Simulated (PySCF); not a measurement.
**C5H12BF: a tour of settings**

Which settings matter for C5H12BF (`CC(C)[C@H](C)BF`)?

The runs use PySCF 2.14.0, with density-fitted response routines of our own; the level of theory stands in each step. All values are computed, except where a source is named. Atoms are numbered from 0 throughout.

## Step 1: Starting geometry

19 atoms, charge 0, multiplicity 1; geometry from: GFN2-xTB.

Bonds of the start (Å): C0–C1 1.53, C1–C2 1.53, C1–C3 1.55, C3–C4 1.53, C3–B5 1.59, B5–F6 1.32, C0–H7 1.09, C0–H8 1.09, C0–H9 1.09, C1–H10 1.10, C2–H11 1.09, C2–H12 1.09, C2–H13 1.09, C3–H14 1.10, C4–H15 1.09, C4–H16 1.09, C4–H17 1.09, B5–H18 1.18.

## Step 2: Nuclear shieldings: PBE0/pcSseg-1

The job: settings as JSON, then the geometry in Å.

```
{"job": {"kind": "nmr", "xc": "PBE0", "basis": "pcSseg-1"}, "charge": 0, "multiplicity": 1}
C     -0.799991    -1.036664     1.116093
C     -0.595304    -0.416615    -0.265237
C     -1.806910     0.432950    -0.642246
C      0.715586     0.411101    -0.325988
C      1.930796    -0.510609    -0.483681
B      0.866211     1.420559     0.891691
F     -0.007468     2.393478     1.047981
H     -0.917283    -0.255887     1.865487
H      0.047172    -1.657334     1.396693
H     -1.693462    -1.658155     1.123165
H     -0.508635    -1.228587    -0.997643
H     -1.931085     1.259463     0.051645
H     -2.711397    -0.171733    -0.618182
H     -1.695594     0.839724    -1.645238
H      0.647365     1.010638    -1.244023
H      2.056479    -1.142379     0.391400
H      1.818901    -1.151474    -1.356480
H      2.837296     0.077339    -0.605305
H      1.737518     1.393437     1.680676
```

Method: GIAO PBE0/pcSseg-1 NMR shielding, non-relativistic, gas phase.

Run with:

```sh
$ OMP_NUM_THREADS=1 python probes_run.py task.json out
```

The driver reads the jobs from task.json and runs them one after another.

What it wrote:

```text
coarse grid: 15048 points
cycle   1  E = -321.9702730659  dE =  4.849e-01  |g| = 5.724e-01  |ddm| = 3.565e+00
cycle   2  E = -321.9376190475  dE =  3.265e-02  |g| = 7.452e-01  |ddm| = 9.838e-01
cycle   3  E = -322.0409360557  dE = -1.033e-01  |g| = 7.501e-02  |ddm| = 5.601e-01
cycle   4  E = -322.0418241526  dE = -8.881e-04  |g| = 2.881e-02  |ddm| = 6.568e-02
cycle   5  E = -322.0419857984  dE = -1.616e-04  |g| = 4.589e-03  |ddm| = 2.433e-02
cycle   6  E = -322.0419897712  dE = -3.973e-06  |g| = 2.025e-03  |ddm| = 6.115e-03
final grid: 143320 points
cycle   7  E = -322.0891551745  dE = -6.443e-05  |g| = 1.008e-02  |ddm| = 3.264e-02
cycle   8  E = -322.0891429184  dE =  1.226e-05  |g| = 1.224e-02  |ddm| = 2.057e-02
cycle   9  E = -322.0891817937  dE = -3.888e-05  |g| = 8.422e-04  |ddm| = 1.151e-02
cycle  10  E = -322.0891819219  dE = -1.282e-07  |g| = 2.819e-04  |ddm| = 8.290e-04
cycle  11  E = -322.0891819349  dE = -1.302e-08  |g| = 7.137e-05  |ddm| = 1.930e-04
cycle  12  E = -322.0891819357  dE = -8.098e-10  |g| = 2.586e-05  |ddm| = 6.169e-05
converged SCF energy = -322.0891819357

GIAO shielding tensors (ppm)
atom      isotropic    diamagn.    paramagn.     s11        s22        s33       span
  0 C      164.764     249.661     -84.896    149.454    159.448    185.390     35.937
  1 C      146.300     245.944     -99.644    125.049    150.818    163.033     37.984
  2 C      160.261     248.004     -87.743    139.030    156.533    185.219     46.190
  3 C      149.911     254.070    -104.159    131.792    147.786    170.155     38.363
  4 C      168.631     246.375     -77.743    150.920    169.694    185.280     34.360
  5 B       38.934     191.125    -152.191    -30.342     64.842     82.301    112.642
  6 F      162.007     469.291    -307.284    -12.305     18.249    480.076    492.380
  7 H       31.394      31.721      -0.327     27.652     30.401     36.131      8.479
  8 H       30.148      31.753      -1.605     25.121     29.815     35.510     10.389
  9 H       30.721      30.636       0.085     26.520     28.036     37.607     11.087
 10 H       30.282      33.721      -3.440     26.717     29.348     34.781      8.064
 11 H       30.116      31.291      -1.175     25.834     29.777     34.736      8.902
 12 H       30.655      30.336       0.319     26.308     28.166     37.491     11.183
 13 H       30.490      31.061      -0.572     26.580     28.100     36.789     10.208
 14 H       30.818      34.172      -3.354     25.649     31.722     35.083      9.435
 15 H       30.164      30.990      -0.827     25.682     29.628     35.180      9.498
 16 H       30.806      30.482       0.325     26.497     29.011     36.911     10.414
 17 H       30.363      29.481       0.882     25.964     27.526     37.599     11.636
 18 H       26.142      30.094      -3.952     23.581     24.954     29.890      6.309
```

Wall time 44 s (1 thread of Arm Neoverse N1, shared host); peak memory 0.82 GiB.

The references, computed at this level on geometries of the same kind, shield at (ppm): ¹H TMS 31.72, ¹³C TMS 186.9, ¹⁹F CFCl3 170.9, ¹¹B BF3·OEt2 100.1. Their shielding less the atom's gives the shift. The references are single molecules in the gas phase, so shifts against H2O, NH3, PH3, H3PO4 or CFCl3 are not on the usual liquid scales and can be off by tens of ppm. Atoms listed in one row are averaged.

| atoms | environment | σ (ppm) | δ (ppm) | δ scaled to CDCl3 |
| --- | --- | --- | --- | --- |
| C1 | sp3 CH | 146.3 | 40.6 | 37.7 |
| C3 | sp3 CH bonded to B | 149.9 | 37.0 | 34.2 |
| C2 | methyl carbon | 160.3 | 26.7 | 24.1 |
| C0 | methyl carbon | 164.8 | 22.2 | 19.7 |
| C4 | methyl carbon | 168.6 | 18.3 | 15.9 |
| H18 | hydrogen on a boron bonded to C, F | 26.14 | 5.58 | – |
| H10 | hydrogen on an sp3 CH | 30.28 | 1.44 | 1.46 |
| H11, H12, H13 | hydrogen on a methyl carbon | 30.42 | 1.30 | 1.33 |
| H15, H16, H17 | hydrogen on a methyl carbon | 30.44 | 1.27 | 1.31 |
| H7, H8, H9 | hydrogen on a methyl carbon | 30.75 | 0.96 | 1.01 |
| H14 | hydrogen on an sp3 CH bonded to B | 30.82 | 0.90 | 0.95 |
| B5 | boron bonded to C, F, H | 38.9 | 61.1 | – |
| F6 | fluorine bonded to B | 162.0 | 8.9 | – |

The scaled column applies a straight-line fit of computed shieldings to shifts measured in CDCl3, and one for carbons that bear F (root-mean-square error 0.16 ppm for H, 1.9 ppm for C).

Charges from the same density, by scheme (e):

| atoms | Mulliken | IAO | Hirshfeld | ESP fit |
| --- | --- | --- | --- | --- |
| C0 | -0.22 | -0.42 | -0.12 | -0.60 |
| C1 | -0.36 | -0.08 | -0.01 | 0.45 |
| C2 | -0.20 | -0.42 | -0.12 | -0.64 |
| C3 | -0.48 | -0.28 | -0.10 | -0.07 |
| C4 | -0.20 | -0.41 | -0.12 | -0.49 |
| B5 | 0.54 | 0.42 | 0.24 | 0.51 |
| F6 | -0.28 | -0.30 | -0.12 | -0.29 |

Mayer bond orders: C0–C1 1.02, C1–C2 1.04, C1–C3 0.98, C3–C4 1.05, C3–B5 0.93, B5–F6 1.14.

## Step 3: Ultraviolet spectrum: PBE0/def2-SVPD

The job, as its differences from that of step 2:

```diff
@@ -1,2 +1,2 @@
-{"job": {"kind": "nmr", "xc": "PBE0", "basis": "pcSseg-1"}, "charge": 0, "multiplicity": 1}
+{"job": {"kind": "uv", "xc": "PBE0", "basis": "def2-SVPD", "nstates": 6, "ntriplets": 2}, "charge": 0, "multiplicity": 1}
 C     -0.799991    -1.036664     1.116093
```

Level: TDDFT PBE0/def2-SVPD, vertical, gas phase, core orbitals frozen in the response.

What it wrote:

```text
coarse grid: 15048 points
cycle   1  E = -321.7912871865  dE =  4.259e-01  |g| = 5.406e-01  |ddm| = 6.626e+00
cycle   2  E = -321.7601692148  dE =  3.112e-02  |g| = 6.997e-01  |ddm| = 1.718e+00
cycle   3  E = -321.8579829926  dE = -9.781e-02  |g| = 7.259e-02  |ddm| = 8.215e-01
cycle   4  E = -321.8588430253  dE = -8.600e-04  |g| = 2.853e-02  |ddm| = 1.159e-01
cycle   5  E = -321.8590118957  dE = -1.689e-04  |g| = 4.850e-03  |ddm| = 4.533e-02
cycle   6  E = -321.8590167364  dE = -4.841e-06  |g| = 1.990e-03  |ddm| = 1.378e-02
final grid: 143320 points
cycle   7  E = -321.9060484832  dE = -7.297e-05  |g| = 9.705e-03  |ddm| = 1.910e-01
cycle   8  E = -321.9060363753  dE =  1.211e-05  |g| = 1.185e-02  |ddm| = 3.724e-02
cycle   9  E = -321.9060736580  dE = -3.728e-05  |g| = 8.843e-04  |ddm| = 1.915e-02
cycle  10  E = -321.9060738100  dE = -1.520e-07  |g| = 2.930e-04  |ddm| = 1.774e-03
cycle  11  E = -321.9060738249  dE = -1.493e-08  |g| = 7.638e-05  |ddm| = 5.006e-04
cycle  12  E = -321.9060738259  dE = -9.873e-10  |g| = 2.893e-05  |ddm| = 1.625e-04
converged SCF energy = -321.9060738259

Static polarisability (au): isotropic 74.115, principal 69.947 72.494 79.904

Singlet excitations
state   eV       nm        f      main configurations
  1   5.7506    215.6   0.00080   H->L 0.96
  2   7.0104    176.9   0.00731   H-1->L 0.95
  3   7.1371    173.7   0.00998   H-2->L 0.96
  4   7.7658    159.7   0.00252   H-3->L 0.81, H->L+1 0.14
  5   7.8742    157.5   0.00445   H->L+1 0.84, H-3->L 0.14
  6   8.1908    151.4   0.00526   H-4->L 0.94

Triplet excitations (Tamm-Dancoff, eV): 5.1833 6.7461
```

It took 75 s on 1 thread of Arm Neoverse N1, shared host; peak memory 0.91 GiB.

Frontier orbitals and where they lie:

| orbital | eV | atoms |
| --- | --- | --- |
| HOMO−3 | -9.73 | C2 18 %, C1 16 %, C0 15 % |
| HOMO−2 | -9.12 | C1 18 %, C2 15 %, C3 13 % |
| HOMO−1 | -8.99 | C1 21 %, C3 21 %, C4 13 % |
| HOMO | -8.22 | C3 23 %, B5 21 %, F6 12 % |
| LUMO | -0.71 | B5 45 %, F6 16 %, H18 11 % |
| LUMO+1 | 0.70 | B5 29 %, C4 9 %, C0 7 % |
| LUMO+2 | 1.18 | B5 21 %, C4 13 %, H16 12 % |

With each of the 6 states as a Gaussian band of 0.4 eV half-width at 1/e, the curve within the window shown has maxima at 216 nm (ε 32), 175 nm (ε 690), 156 nm (ε 410) L/(mol cm). Beyond the last state computed it falls off for lack of states. The curve at chosen wavelengths:

| nm | ε (L/mol/cm) |
| --- | --- |
| 146 | 142 |
| 150 | 297 |
| 154 | 401 |
| 157 | 408 |
| 161 | 367 |
| 165 | 388 |
| 169 | 533 |
| 172 | 650 |
| 176 | 683 |
| 180 | 544 |
| 184 | 335 |
| 187 | 200 |
| 191 | 85 |
| 195 | 33 |
| 199 | 17 |
| 202 | 16 |
| 206 | 22 |
| 210 | 28 |
| 214 | 32 |
| 217 | 32 |
| 221 | 29 |
| 225 | 23 |
| 229 | 16 |
| 232 | 12 |
| 236 | 7 |
| 240 | 4 |

Further results of this job:

| property | computed |
| --- | --- |
| dipole moment (D) | 1.20 |
| polarisability (Å³) | 10.98 |
| HOMO–LUMO gap (eV) | 7.52 |
| −ε(HOMO) (eV) | 8.22 |

[end of part 1 of 3]
